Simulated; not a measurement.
# RhSb (zincblende): from the first guess to the electronic structure, part 2 of 2

Task: find the zero-pressure cell of RhSb (zincblende) and describe its electrons. This structure was made by substitution into a known type, so it needn't be the compound's stable form.

DFT PBE, scalar-relativistic, plane waves, PAW. Earlier steps stand in the parts before.

### 7 A single point with the electronic structure

input.yaml

```yaml
crystal:
  lattice:
    - [0.0, 2.9521858295, 2.9521858295]
    - [2.9521858295, 0.0, 2.9521858295]
    - [2.9521858295, 2.9521858295, 0.0]
  atoms:
    - { symbol: Rh, position: [0.0, 0.0, 0.0] }
    - { symbol: Sb, position: [0.25, 0.25, 0.25] }
basis:
  ecutwfc: 420
  ecutrho_ratio: 4
kpoints:
  mp_grid: { grid: [12, 12, 12] }
  band_path:
    path:
      - [[0.0, 0.0, 0.0], [-0.5, -0.5, 0.0], [-0.375, -0.375, 0.25]]
      - [[-0.375, 0.0, 0.375], [0.0, 0.0, 0.0], [0.0, 0.0, 0.5], [-0.5, -0.25, 0.25], [-0.5, -0.5, 0.0]]
    npoints: 14
hamiltonian:
  xc: pbe
scf:
  occupations: { method: gaussian, width: 0.05 }
  n_extra_bands: 11
output:
  forces: true
  stress: true
  eigenvalues: true
  populations: true
  dos: { projected: true, de: 0.02, nscf_kmesh: { grid: [18, 18, 18] } }
  bader: true
  write_density: true
  write_potential: true
  elf: true
  volumetric_format: npy
```

Started as:

```sh
dft run input.yaml --threads 2 --pin off --max-ram 2662MiB --backend cpu --events-out ev --progress --plain --runs-dir out
```

Standard output:

```text
Warning: RAYON_NUM_THREADS=2 ignored (pool sized by the plan → 2); use --threads N
scf.n_extra_bands = 11 over 16 filled bands (N_el = 32.0): the run solves 27 bands
Engine: dft, aarch64-unknown-linux-gnu
Pseudopotentials: kind: paw
Pseudopotential: Rh, paw, valence charge 17, recommended cutoff 420 eV (normal), Rh.paw
Pseudopotential: Sb, paw, valence charge 15, recommended cutoff 420 eV (normal), Sb.paw
Functional definition: PBE
  parameter kappa = 0.804
  parameter beta = 0.06672455060314922
  exchange = pbe_x(kappa = kappa, mu = beta*pi^2/3)
  correlation = pbe_c(beta = beta)
Crystal: 2 atoms, lattice volume = 51.459 Å³
Basis set: ecut = 420 eV, 965 PW (Γ), exchange–correlation on 60×60×60 points (8 copies of the dense FFT grid, shifted against one another)
Bands: 27, of which v1, the nominal top of the filled ones, is band 16 counted from 1 (15 counted from 0)
Symmetry: 24 space group operations
Space group: F-43m (ITA 216), of the structure as read, at distance tolerance 3.7e-5 Å
k-points: 72 of 1728 (time reversal used)
Non-local potential: Rh, projectors of the file, l = 0: 3, l = 1: 2, l = 2: 2, l = 3: 1
Non-local potential: Sb, projectors of the file, l = 0: 2, l = 1: 2, l = 2: 2, l = 3: 2
PAW form: soft (Blöchl's): semilocal exchange-correlation on the pseudo side does not see the compensation charge
PAW one-centre angular grid: Rh, 590 points (default); XC on 64 Gauss nodes
PAW one-centre angular grid: Sb, 590 points (default); XC on 64 Gauss nodes
Initial density: superposition of atomic densities (neutral atoms: chi_scale 0, normalization atom), corrected by the library's trained network
Initial wavefunctions: pseudopotential atomic-orbital guess
Functional: x = pbe(κ = 0.804, μ = 0.2195149727645171), c = pbe(β = 0.06672455060314922)
SCF iter   1: F=—  HF=-12887.365484 eV  |F-HF|=—  |Δ(HF+E_count)|=         —  Δρ=1.23e-3  dr2=7.72e-4  ethr=1.77e-3  ⟨swp⟩=6.1  Hψ=9850  notcnv=0  defer=84
preconditioner: auto → LDOS  [metal: Δε(μ)=0.019 eV  Ē_g=12.915 eV  σ=0.050 eV  W_gap=0.21  n_scr=14 (ndim 8)  ℏωp=19.4 eV  f_vac=0.030  D(μ)=2.04/eV (n_scr^D=14)  β→1.0]
SCF iter   2: F=—  HF=-12887.366383 eV  |F-HF|=—  |Δ(HF+E_count)|=   8.99e-4  Δρ=5.47e-4  dr2=1.07e-4  ethr=2.41e-6  ⟨swp⟩=3.2  Hψ=4030  notcnv=0  defer=239
SCF iter   3: F=—  HF=-12887.366373 eV  |F-HF|=—  |Δ(HF+E_count)|=   9.69e-6  Δρ=2.27e-4  dr2=2.49e-5  ethr=3.34e-7  ⟨swp⟩=2.0  Hψ=2763  notcnv=0  defer=239
SCF iter   4: F=—  HF=-12887.366369 eV  |F-HF|=—  |Δ(HF+E_count)|=   4.44e-6  Δρ=7.17e-5  dr2=2.23e-6  ethr=7.79e-8  ⟨swp⟩=2.8  Hψ=2771  notcnv=0  defer=239
SCF iter   5: F=—  HF=-12887.366369 eV  |F-HF|=—  |Δ(HF+E_count)|=   3.74e-7  Δρ=2.89e-5  dr2=3.36e-7  ethr=6.97e-9  ⟨swp⟩=1.1  Hψ=1639  notcnv=0  defer=239
SCF iter   6: F=-12887.366369 eV  HF=-12887.366369 eV  |F-HF|=8.77e-10  |Δ(HF+E_count)|=   1.28e-8  Δρ=2.21e-6  dr2=1.62e-9  ethr=3.13e-10  ⟨swp⟩=13.9  Hψ=13465  notcnv=0
SCF 1 converged in 6 iterations: F = -12887.366369 eV  dr2 = 1.62e-9
NSCF: frozen V_eff on 86 k-points
NSCF: frozen V_eff on 195 k-points
SCF converged after 6 iterations
Free energy (F): -12887.366369 eV
Harris-Foulkes:  -12887.366369 eV  (|F-HF|=8.77e-10)
Internal energy: -12887.363830 eV  (E = F + TS)
E sigma→0 (E₀):  -12887.365100 eV
Entropy (-TS):   -0.002539 eV (-1.269 meV/atom)
Fermi energy:    10.736794 eV
--- Per-component energies (eV) ---
  E_band       = -425.741748
  E_kinetic    = 782.309744
  E_local      = -4203.258808  (includes V_loc(G=0)·N_el)
  E_nonlocal   = 722.291055
  E_hartree    = 1709.160264
  E_xc         = -359.326673
  E_vxc        = -373.443190  (∫ρ·V_xc dr)
  E_paw        = -8166.144824  (= ΣΔE_a)
  E_vpaw       = -771.961060  (= ΣTr[D̂ρ^β])
  E_aug_tail   = 0.000879  (compensation charges beyond the density's cutoff)
  E_ewald      = -3372.395466
  E_smearing   = -0.002539  (= −TS)
  E_closure    = -0.000000  (closes the sum)
  Σ components = -12887.366369   (vs F -12887.366369, Δ=0.00e0)
--- Forces (eV/Å), atoms counted from 1 ---
  atom   1  Rh    -0.00000000     0.00000000     0.00000000
  atom   2  Sb    -0.00000000     0.00000000    -0.00000000
  max |Σ_I F_I| component: 1.34e-16 eV/Å
--- Stress (GPa, compression-positive) ---
       -0.011058       0.000000       0.000000
       -0.000000      -0.011058      -0.000000
        0.000000      -0.000000      -0.011058
  P = ⅓ Tr σ = -0.0111 GPa (-0.111 kbar)
--- Band table (eV; the first three rows and the last of 72) ---
  k-point 0: bands = ["-67.2860", "-35.2391", "-35.2391", "-35.2391", "-18.1344", "-18.1344", "-18.1344", "-18.1142", "-18.1142", "0.1311", "7.1500", "7.1500", "7.1500", "8.8582", "8.8582", "15.1471", "15.1718", "15.1718", "15.1718", "17.6298", "17.6298", "17.6298", "20.8585", "22.1971", "22.1971", "22.1971", "23.8272"]
  k-point 1: bands = ["-67.2860", "-35.2393", "-35.2391", "-35.2391", "-18.1349", "-18.1345", "-18.1345", "-18.1140", "-18.1140", "0.1945", "7.0994", "7.1748", "7.1748", "8.8476", "8.8476", "14.1590", "14.9813", "14.9813", "15.6871", "17.7763", "17.8301", "17.8301", "21.1608", "21.9056", "21.9056", "22.3080", "24.3392"]
  k-point 2: bands = ["-67.2859", "-35.2398", "-35.2391", "-35.2391", "-18.1364", "-18.1346", "-18.1346", "-18.1136", "-18.1136", "0.3755", "6.9707", "7.2399", "7.2399", "8.8278", "8.8278", "12.8492", "14.5462", "14.5462", "15.9153", "18.1742", "18.2386", "18.2386", "21.1929", "21.5873", "21.5873", "23.4451", "25.3576"]
  k-point 71: bands = ["-67.2857", "-35.2414", "-35.2408", "-35.2397", "-18.1404", "-18.1397", "-18.1345", "-18.1125", "-18.1103", "1.6901", "6.8628", "7.3439", "8.1288", "8.8047", "9.3043", "9.3303", "9.9127", "11.1743", "18.0068", "19.0811", "19.1388", "19.3594", "24.8972", "25.1993", "25.4812", "26.2154", "26.5539"]
--- Löwdin populations: 2 sites ---
  site symbol       q [e]
     0     Rh     17.1141
     1     Sb     14.7439
  spilling = 0.004437 (of n_electrons = 32.000000)
--- Bader charges: 2 sites ---
  site symbol  charge [e]  shift [e]
     0     Rh     -0.5214     0.0019
     1     Sb      0.5214     0.0019
  estimated error of the sums over rays = 4.0e-4 e
```

It took 23 s on 2 threads of Arm Neoverse V2, shared host; peak memory 0.42 GiB.

In short: volume 25.729 Å³/atom, pressure -0.01 GPa, a metal on this mesh.

Levels next to the Fermi level at the named points, in eV from the Fermi level:

```
point             filled           empty
    Γ  -3.59 -1.88 -1.88  4.41 4.43 4.43
    X  -1.02 -0.08 -0.08       5.01 5.50
    U  -1.83 -1.12 -0.35       0.78 5.42
    K  -1.83 -1.12 -0.35       0.78 5.42
    L  -1.78 -1.78 -1.45  2.39 2.39 5.01
    W  -1.43 -1.41 -0.82            0.44
```

Empty levels over 7.0 eV, where the set of bands solved is no longer complete, are left out.

Bands that cross the Fermi level on the path (counted from 0), with the number of crossings: 15: 3, 16: 3, 17: 3.

States per cell in windows of 1 eV (zero at the Fermi level), total and by projection:

```
from  to  total  Rh 4d  Sb 5p
  -7  -6   0.00   0.00   0.00
  -6  -5   0.00   0.00   0.00
  -5  -4   0.66   0.25   0.35
  -4  -3   4.02   2.21   1.61
  -3  -2   1.60   1.10   0.45
  -2  -1   4.38   4.00   0.19
  -1   0   1.25   0.71   0.36
   0   1   1.42   0.58   0.69
   1   2   1.33   0.43   0.76
   2   3   0.93   0.25   0.57
   3   4   0.35   0.09   0.23
   4   5   0.05   0.01   0.04
   5   6   1.30   0.04   0.10
```

Below -7 eV the file holds 1.8 more states, down to its end at -10 eV.

The projection uses the shells of the potentials' files: it has no valence p orbitals on Rh, so such weight is missing from the shares.

Axes a, b and c in the maps are those of this run's conventional cell (a, b, c = 5.904, 5.904, 5.904 Å).

Density in a lattice plane of the grid's cell (edges 5.90 and 5.90 Å, at 0.000 of the third edge), which holds Rh.

Ten even steps from ' ' (0.02 e/Å³) to '@' (15.17 e/Å³):
```
##**--..                                  ..--**
--::..                                      ..::
                                                
                                                
                                                
                                                
                                                
                    ..::--::..                  
                  ..--**##**--..                
                  ..==%%@@%%==..                
                  ..--**##**--..                
                    ..::--::..                  
                                                
                                                
                                                
                                                
                                                
--::..                                      ..::
##**--..                                  ..--**
@@%%==..                                  ..==%%
```
Columns run along the first of these edges and rows up along the second, over one cell in 24 and 20 even steps from the bottom left corner. Atoms in the plane (fractional): Rh at (0.00, 0.00), Rh at (0.50, 0.50).

ELF in the same plane.

Ten even steps from '0' (0.01) to '9' (0.78):
```
998633321000000012333689
886433332100000123333468
543334443211111234443334
333344444322222344444333
233345554333233345554333
222344444333333344444322
111234443334543334443211
000123333468886433332100
000012333689998633321000
000012234799999743221000
000012333689998633321000
000123333468886433332100
111234443334543334443211
222344444333333344444322
233345554333233345554333
333344444322222344444333
543334443211111234443334
886433332100000123333468
998633321000000012333689
999743221000000012234799
```
Columns run along the first of these edges and rows up along the second, over one cell in 24 and 20 even steps from the bottom left corner. Atoms in the plane (fractional): Rh at (0.00, 0.00), Rh at (0.50, 0.50).

Both are smooth fields of the valence electrons: close to the nuclei they are not physical.

The highest ELF values outside the cores: 0.47 between the atoms, 1.3 Å from Sb.

ELF in the plane through atom 1 (Rh) and two of its nearest Sb neighbours, 7.2 Å on a side, that atom in the middle and its first bond to the right.

Values, 10 rows by 13 columns:
```
0.38 0.28 0.24 0.36 0.40 0.41 0.41 0.18 0.06 0.11 0.23 0.23 0.16
0.71 0.68 0.31 0.38 0.09 0.06 0.35 0.35 0.05 0.03 0.06 0.09 0.08
0.73 0.66 0.30 0.38 0.10 0.06 0.35 0.36 0.06 0.03 0.08 0.11 0.09
0.21 0.14 0.19 0.37 0.44 0.45 0.35 0.26 0.25 0.40 0.40 0.43 0.34
0.10 0.08 0.06 0.12 0.18 0.54 0.73 0.55 0.39 0.33 0.04 0.14 0.38
0.10 0.07 0.05 0.11 0.17 0.56 0.75 0.54 0.38 0.32 0.04 0.14 0.39
0.43 0.25 0.07 0.08 0.20 0.24 0.18 0.14 0.24 0.42 0.45 0.44 0.32
0.29 0.41 0.11 0.02 0.05 0.09 0.09 0.07 0.07 0.15 0.22 0.65 0.73
0.29 0.42 0.12 0.03 0.06 0.09 0.09 0.06 0.06 0.13 0.22 0.68 0.74
0.40 0.28 0.23 0.35 0.41 0.41 0.40 0.17 0.06 0.11 0.23 0.23 0.16
```
Atoms in the plane (Å from the middle): Sb (2.6, 0.0), Rh (3.4, -2.4), Sb (-0.9, 2.4), Rh (0.0, 0.0), Rh (-3.4, 2.4).

### 8 Results

The summary covers parts 1 to 2. Changes of volume or cell count from the first structure of part 1.

| quantity | value |
| --- | --- |
| space group | F-43m (No. 216) |
| conventional cell | a = 5.904 Å, b = 5.904 Å, c = 5.904 Å, α = 90.00°, β = 90.00°, γ = 90.00° |
| volume | 25.729 Å³/atom |
| pressure | -0.01 GPa |
| gap | none (metal) |
| states at the Fermi level | 1.3 per eV per cell |
| Bader charges | Rh -0.52; Sb +0.52 e |
| highest ELF outside the cores | 0.47, about 1.3 Å from Sb |

In words: Over the 4 runs shown the cell moved from 19.45 to 25.73 Å³/atom, a change of +32.3 %, where the pressure is zero within 0.01 GPa. There is no gap at this level of theory; the largest share of the states at the Fermi level is Rh 4d (48 % of the projected weight, then Sb 5p with 44 %). The Bader partition leaves Sb most positive, at +0.52 e. Spin–orbit coupling is left out, though the cell holds Sb; it can open a gap where p bands cross.
